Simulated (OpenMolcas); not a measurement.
# Ag³⁺ among point charges: CASSCF and CASPT2 levels and susceptibility

How does a field of 4 point charges split the states of Ag³⁺, and what χT follows?

Method: state-averaged CASSCF and CASPT2, spin-orbit coupling by RASSI with atomic mean-field integrals. Code: OpenMolcas 26.06.

### Step 1. Starting point

| Quantity | Value |
| --- | --- |
| Species | Ag³⁺ (silver, Z = 47, 44 electrons) |
| Basis | ANO-RCC-VTZP [7s6p4d2f1g], 68 functions |
| Scalar Hamiltonian | DKH2, point nucleus |
| Inactive shells | 1s 2s 2p 3s 3p 3d 4s 4p |
| Active space | 8 electrons in 5 orbitals (4d) |
| Some configurations of this space | 4d8 |
| Orbitals | optimised for each spin and parity, averaged over all roots |

Outer shells as boxes (Hund's rule):

4d8
```
4d [↑↓][↑↓][↑↓][↑ ][↑ ]
```

The ion sits among 4 point charges of -2.5 e arranged as a tetrahedron (Td), 2.03 Å from the ion.

Each step is its own input file, run in one work folder so that later steps find the files of earlier ones. Labels, J, g values, rates, χT and fits are worked out afterwards by a script from the matrices that RASSI stores.

### Step 2. Basis and integrals

The input, a.inp:

```
&GATEWAY
Coord
1

Ag 0.0 0.0 0.0
Basis=ANO-RCC-VTZP
Group=NoSym
NoMove
AngMom=0.0 0.0 0.0
AMFI
XField
4 Angstrom 0
1.172021 1.172021 1.172021 -2.500000
1.172021 -1.172021 -1.172021 -2.500000
-1.172021 1.172021 -1.172021 -2.500000
-1.172021 -1.172021 1.172021 -2.500000
&SEWARD
```

Launch:

```bash
$ OMP_NUM_THREADS=1 MOLCAS_MEM=1689 MOLCAS_PROJECT=a pymolcas a.inp > a.log
```

Standard output:

```text
Basis set label: AG.ANO-RCC...7S6P4D2F1G.

      Electronic valence basis set:
      ------------------
      Associated Effective Charge  47.000000 au
      Associated Actual Charge     47.000000 au
      Nuclear Model: Point charge

      Shell  nPrim  nBasis  Cartesian Spherical Contaminant
         s      21       7        X
         p      18       6        X
         d      13       4                 X
         f       6       2                 X
         g       4       1                 X
                  Relativistic Douglas-Kroll-Hess integrals:
                    - DKH order of Hamiltonian: 2
                    - DKH order of Properties : 0
                  Atomic mean-field integrals
```

### Step 3. Reference wave functions, triplets, 10 roots

The input, a.inp:

```
&RASSCF
FileOrb=start.orb
Symmetry=1
Spin=3
nActEl=8 0 0
Inactive=18
Ras2=5
CIRoot=10 10 1
SDav=10
CIMx=300
Iter=120 100
PrWF=0.3
OrbListing=Nothing
MaxOrb=0
>>> COPY $Project.JobIph JOB001
```

start.orb holds the contracted functions of the basis, ordered by shell, or the orbitals of the step before.

Standard output, shortened:

```text
[...]
      Number of active orbitals                  5
[...]
      Spin quantum number                      1.0
[...]
      Active orbitals                            5
[...]
      Number of CSFs                            10
      Number of root(s) required                10
[...]
      Convergence after  9 iterations
[...]
      Natural orbitals and occupation numbers for root  1
      sym 1:   1.857278   1.142722   2.000000   1.142722   1.857278
      Natural orbitals and occupation numbers for root  2
      sym 1:   1.072061   1.927939   1.927939   1.072061   2.000000
      Natural orbitals and occupation numbers for root  3
      sym 1:   1.072689   1.072689   2.000000   1.927311   1.927311
::    RASSCF root number  1 Total energy:  -5317.54994175
::    RASSCF root number  2 Total energy:  -5317.54994175
::    RASSCF root number  3 Total energy:  -5317.54994175
[...]
::    RASSCF root number  7 Total energy:  -5317.53011887
::    RASSCF root number  8 Total energy:  -5317.47171435
::    RASSCF root number  9 Total energy:  -5317.47171435
::    RASSCF root number 10 Total energy:  -5317.47171435
```

### Step 4. CASSCF: singlets, 15 roots

The input, a.inp:

```
&RASSCF
FileOrb=start.orb
Symmetry=1
Spin=1
nActEl=8 0 0
Inactive=18
Ras2=5
CIRoot=15 15 1
SDav=15
CIMx=300
Iter=120 100
PrWF=0.3
OrbListing=Nothing
MaxOrb=0
>>> COPY $Project.JobIph JOB002
```

Launch:

```bash
$ OMP_NUM_THREADS=1 MOLCAS_MEM=1689 MOLCAS_PROJECT=a pymolcas a.inp > a.log
```

Standard output, shortened:

```text
[...]
      Number of active orbitals                  5
[...]
      Spin quantum number                      0.0
[...]
      Active orbitals                            5
[...]
      Number of CSFs                            15
      Number of root(s) required                15
[...]
      Convergence after  7 iterations
[...]
      Natural orbitals and occupation numbers for root  1
      sym 1:   1.403132   1.552768   1.978330   1.248095   1.817676
      Natural orbitals and occupation numbers for root  2
      sym 1:   1.407093   1.984236   1.260460   1.794925   1.553285
      Natural orbitals and occupation numbers for root  3
      sym 1:   1.323034   1.687831   1.629985   1.359873   1.999278
::    RASSCF root number  1 Total energy:  -5317.48424392
::    RASSCF root number  2 Total energy:  -5317.48424392
::    RASSCF root number  3 Total energy:  -5317.48424392
[...]
::    RASSCF root number 12 Total energy:  -5317.44409490
::    RASSCF root number 13 Total energy:  -5317.44407649
::    RASSCF root number 14 Total energy:  -5317.44407649
::    RASSCF root number 15 Total energy:  -5317.30409670
```

### Step 5. State interaction with spin-orbit coupling

The input, a.inp:

```
&RASSI
NrOfJobIphs=2 10 15
1 2 3 4 5 6 7 8 9 10
1 2 3 4 5 6 7 8 9 10 11 12 13 14 15
IphNames
JOB001
JOB002
EJob
SpinOrbit
DIPRint=1.0
SOCoupling=1000.0
Subsets=2
Property=9
'ANGMOM' 1 'ANGMOM' 2 'ANGMOM' 3 'MLTPL  1' 1 'MLTPL  1' 2 'MLTPL  1' 3
'AMFI' 1 'AMFI' 2 'AMFI' 3
SOProperty=3
'ANGMOM' 1 'ANGMOM' 2 'ANGMOM' 3
```

Standard output, shortened:

```text
SPIN-FREE ENERGIES:
  (Shifted by EMIN (a.u.) =      -5317.5499417545)
 SF State       Relative EMIN(au)   Rel lowest level(eV)    D:o, cm**(-1)      L_eff
     1             0.0000000000        0.0000000000              0.0000         3.0
     2             0.0000000000        0.0000000000              0.0000         3.0
     3             0.0000000000        0.0000000000              0.0000         3.0
     4             0.0090017138        0.2449491101           1975.6478         3.0
     5             0.0090017138        0.2449491101           1975.6478         3.0
     6             0.0090017138        0.2449491101           1975.6478         3.0
     7             0.0198228873        0.5394082429           4350.6209         3.0
    11             0.0656978344        1.7877291482          14419.0080         2.1
    12             0.0656978344        1.7877291482          14419.0080         2.1
    13             0.0656978344        1.7877291482          14419.0080         2.1
[...]
Eigenvalues of complex Hamiltonian:
   -----------------------------------
  (Shifted by EMIN (a.u.) =      -5317.5499417545)
 SO State       Relative EMIN(au)   Rel lowest level(eV)    D:o, cm**(-1)     J-value
     1            -0.0135350822        0.0000000000              0.0000         3.2
     2            -0.0111068149        0.0660765199            532.9431         1.8
     3            -0.0111068149        0.0660765199            532.9431         3.7
     4            -0.0111068149        0.0660765199            532.9431         3.6
     5            -0.0085691235        0.1351306198           1089.9020         3.0
     6            -0.0085691235        0.1351306198           1089.9020         3.2
     7            -0.0035288114        0.2722845005           2196.1226         3.3
     8            -0.0035288114        0.2722845005           2196.1226         2.9
     9            -0.0035288114        0.2722845005           2196.1226         2.9
    10             0.0097618916        0.6339429533           5113.0947         2.3
    11             0.0097618916        0.6339429533           5113.0947         2.3
[...]
```

Time for these steps: 6.1 s (1 thread of Arm Neoverse V2, shared host).

Spin-free states, with their symmetry labels:

| state | degeneracy | E (cm-1) | free-ion L (%) |
| --- | --- | --- | --- |
| 3T1 | 3 | 0 | F (100) |
| 3T2 | 3 | 1976 | F (100) |
| 3A2 | 1 | 4351 | F (100) |
| 1T2 | 3 | 14419 | D (98) |
| 1E | 2 | 15184 | D (91) |
| 3T1 | 3 | 17169 | P (100) |
| 1T2 | 3 | 21709 | G (98) |
| 1T1 | 3 | 22865 | G (100) |
| 1A1 | 1 | 23231 | G (99) |
| 1E | 2 | 23235 | G (91) |
| 1A1 | 1 | 53957 | S (99) |

With spin-orbit coupling:

| E (cm-1) | Degeneracy | Label | 2S+1 |
| --- | --- | --- | --- |
| 0.0 | 1 | A1 | 3 |
| 532.9 | 3 | T1 | 3 |
| 1090 | 2 | E | 3 |
| 2196 | 3 | T2 | 3 |
| 5113 | 3 | T2 | 3 |
| 5351 | 3 | T1 | 3 |
| 5893 | 1 | A2 | 3 |
| 6934 | 2 | E | 3 |
| 8616 | 3 | T2 | 3 |
| 16237 | 2 | E | 3 |
| 16301 | 3 | T2 | 1 |
| 21081 | 3 | T1 | 3 |
| 21273 | 3 | T2 | 3 |
| 21406 | 1 | A1 | 3 |
| 21653 | 2 | E | 3 |
| 24894 | 3 | T2 | 1 |
| 25980 | 3 | T1 | 1 |
| 26352 | 1 | A1 | 1 |
| 26503 | 2 | E | 1 |
| 57535 | 1 | A1 | 1 |

Powder χT (cm³ K/mol): 0.02 at 2 K, 0.05 at 5 K, 0.10 at 10 K, 0.21 at 20 K, 0.52 at 50 K, 1.03 at 100 K, 1.53 at 150 K, 1.96 at 200 K, 2.31 at 250 K, 2.58 at 300 K.

A ligand-field fit to the states below 45000 cm-1 gives 10Dq = -2361 cm-1, B = 1041 cm-1 and C = 4210 cm-1 (C/B = 4.05), with a deviation of 24 cm-1.

Orbitals of the lowest block (energies include the constant potential of the surroundings):

| shell | space | energy (hartree) | mean occupation | ⟨r²⟩ (bohr²) |
| --- | --- | --- | --- | --- |
| 1s | inactive | -940.8815 | 2.000 | 0.00127 |
| 2s | inactive | -140.7716 | 2.000 | 0.0213 |
| 2p | inactive | -125.9974 | 6.000 | 0.0169 |
| 3s | inactive | -26.2514 | 2.000 | 0.154 |
| 3p | inactive | -21.2596 | 6.000 | 0.155 |
| 3d | inactive | -13.3656 | 10.000 | 0.141 |
| 4s | inactive | -3.1040 | 2.000 | 0.941 |
| 4p | inactive | -1.5497 | 6.000 | 1.12 |
| 4d | RAS2 |  | 8.000 | 1.85 |

### Step 6. CASPT2: IPEA 0.25, imaginary shift 0.1 (closed shells correlated: 4s 4p)

The input, a.inp:

```
>>> COPY JOB001 $Project.JobIph
&CASPT2
Multistate=10 1 2 3 4 5 6 7 8 9 10
NoMult
Frozen=14
IPEA=0.25
Imaginary=0.1
MaxIter=60
WThr=0.0 0.3 0.05
PrWF=0.5
NoMix
>>> COPY JOB002 $Project.JobIph
&CASPT2
Multistate=15 1 2 3 4 5 6 7 8 9 10 11 12 13 14 15
NoMult
Frozen=14
IPEA=0.25
Imaginary=0.1
MaxIter=60
WThr=0.0 0.3 0.05
PrWF=0.5
NoMix
```

Standard output, shortened:

```text
[...]
      Active orbitals                            5
[...]
      E2 (Variational):          -0.4428988701
      Total energy:           -5317.9928406246
[...]
::    CASPT2 Root  1     Total energy:  -5317.99284062
::    CASPT2 Root  2     Total energy:  -5317.99204792
[...]
::    CASPT2 Root 12     Total energy:  -5317.90327525
::    CASPT2 Root 13     Total energy:  -5317.90141122
::    CASPT2 Root 14     Total energy:  -5317.90149311
::    CASPT2 Root 15     Total energy:  -5317.78383795
```

This run took 5.9 s in all on 1 thread of Arm Neoverse V2, shared host.

SS-CASPT2: lowest energy less the reference's lowest, -0.4424 hartree; reference weights 0.937 to 0.945.

States without spin-orbit coupling:

| state | degeneracy | E (cm-1) | free-ion L (%) |
| --- | --- | --- | --- |
| 3T1 | 3 | 0 | F (100) |
| 3T2 | 3 | 1813 | F (100) |
| 3A2 | 1 | 4719 | F (100) |
| 1T2 | 3 | 11311 | D (98) |
| 1E | 2 | 12200 | D (91) |
| 3T1 | 3 | 13490 | P (100) |
| 1T2 | 3 | 18138 | G (98) |
| 1A1 | 1 | 19539 | G (99) |
| 1T1 | 3 | 19656 | G (100) |
| 1E | 2 | 19940 | G (91) |
| 1A1 | 1 | 45753 | S (99) |

With spin-orbit coupling:

| E (cm-1) | Degeneracy | Label | 2S+1 |
| --- | --- | --- | --- |
| 0 | 1 | A1 | 3 |
| 500 | 3 | T1 | 3 |
| 1010 | 2 | E | 3 |
| 2170 | 3 | T2 | 3 |
| 5060 | 3 | T2 | 3 |
| 5240 | 3 | T1 | 3 |
| 5750 | 1 | A2 | 3 |
| 6640 | 2 | E | 3 |
| 8410 | 3 | T2 | 3 |
| 13090 | 2 | E | 3 |
| 13380 | 3 | T2 | 3 |
| 17430 | 3 | T1 | 3 |
| 17660 | 1 | A1 | 3 |
| 17960 | 3 | T2 | 3 |
| 18420 | 2 | E | 1 |
| 21390 | 3 | T2 | 1 |
| 22710 | 1 | A1 | 1 |
| 22810 | 3 | T1 | 1 |
| 23260 | 2 | E | 1 |
| 49440 | 1 | A1 | 1 |

Powder χT (cm³ K/mol): 0.02 at 2 K, 0.05 at 5 K, 0.11 at 10 K, 0.22 at 20 K, 0.55 at 50 K, 1.09 at 100 K, 1.61 at 150 K, 2.05 at 200 K, 2.40 at 250 K, 2.66 at 300 K.

A ligand-field fit to the states below 45000 cm-1 gives 10Dq = -2849 cm-1, B = 824 cm-1 and C = 3676 cm-1 (C/B = 4.46), with a deviation of 344 cm-1.

### Step 7. The methods side by side

A. CASSCF
B. SS-CASPT2, IPEA 0.25, imaginary shift 0.1 (closed shells correlated: 4s 4p)

| method | ground state | first state of that spin (cm-1) | first gap with spin-orbit (cm-1) | χT at 300 K |
| --- | --- | --- | --- | --- |
| A | 3T1 | 3T2 1976 | 532.9 | 2.58 |
| B | 3T1 | 3T2 1813 | 503.8 | 2.66 |

### Step 8. Summary of results

```
                                            quantity                                                                        value
                                              method  SS-CASPT2, IPEA 0.25, imaginary shift 0.1 (closed shells correlated: 4s 4p)
                              spin-free ground state                                              3T1, 3-fold in its orbital part
first state of the same spin within the active space                                                             3T2 at 1810 cm⁻¹
                                        lowest level                                                                    1-fold A1
                                          next level                                                                   503.8 cm⁻¹
                                         χT at 300 K                                                               2.66 cm³ K/mol
                           effective moment at 300 K                                                                      4.61 μB
```

Cost by method:

| method | time of its own steps | time with the reference |
| --- | --- | --- |
| A. CASSCF | 6.1 s | 6.1 s |
| B. SS-CASPT2, IPEA 0.25, imaginary shift 0.1, +4s 4p | 5.9 s | 12 s |

Times are of one thread on a shared host.

In words: The spin-free ground state (3T1) comes to 100 % from free-ion F terms and keeps the highest spin of the shell. χT at 300 K is 2.66, against 1.00 cm³ K/mol for the spin alone, so orbital moment adds to it. A ligand-field fit to the states below 45000 cm-1 gives 10Dq = -2849 cm-1, B = 824 cm-1 and C = 3676 cm-1 (C/B = 4.46), with a deviation of 344 cm-1. CASPT2 does not keep the components of a term degenerate, and the means are used. The field of point charges can differ much from that of real complexes. This is an electrostatic model: the charges have no orbitals.
